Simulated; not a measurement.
## TmGa3Hg3As2N4: equation of state with PBE

TmGa3Hg3As2N4:

```
Tm Ga Hg As N
1.0
     3.21375   -0.00282    0.02255
     1.47597    8.25081   -0.00373
     1.43322    0.59978    9.69913
Tm Ga Hg As N
1 3 3 2 4
Direct
  0.75460 0.93886 0.04314
  0.03599 0.31791 0.06165
  0.96329 0.69299 0.85009
  0.63315 0.34470 0.82425
  0.85648 0.30777 0.41398
  0.31311 0.63194 0.23086
  0.05584 0.78793 0.58563
  0.14090 0.92150 0.30962
  0.79973 0.15139 0.64133
  0.05589 0.46127 0.87536
  0.90476 0.43895 0.22206
  0.37172 0.80302 0.93568
  0.61456 0.20177 0.00634
```

The cell was built by a generator and needn't be a form met in nature.

```yaml
Program: an electronic-structure code
Task: equation of state
Functional: PBE
Potentials_or_basis: built-in PAW
Cutoff: 420 eV
Density_cutoff: 1680 eV
k_mesh: 9 × 4 × 3
Occupations: fermi-dirac, width 0.05 eV
Spin: collinear spin, ferromagnetic start
Starting_moments: "[2.0, 0.0, 0.0, 0.0, 0.0, 0.0, 0.0, 0.0, 0.0, 0.0, 0.0, 0.0, 0.0] μB"
```

```yaml
Equilibrium_volume: 19.92 Å³/atom
Bulk_modulus_at_fixed_shape_and_positions: 80 GPa
Pressure_derivative_of_the_bulk_modulus: 4.7
```

Energy against volume, from the lowest point:
```tsv
volume (Å³/atom)	energy (meV/atom)
18.582	25.22
18.977	11.88
19.373	3.66
19.768	0.00
20.163	0.41
20.559	4.48
20.954	11.79
```

All runs of the series together: 30 min on 8 threads of Arm Neoverse V2, on a shared host.

Caveat: the cell was scaled at fixed shape and fractional positions, which overstates the stiffness of a crystal with free parameters, most of all of layers and chains; without U or exact exchange the f levels are misplaced, which can close gaps and shift moments and volumes. The state reached can hang on the start; a lower one may exist.
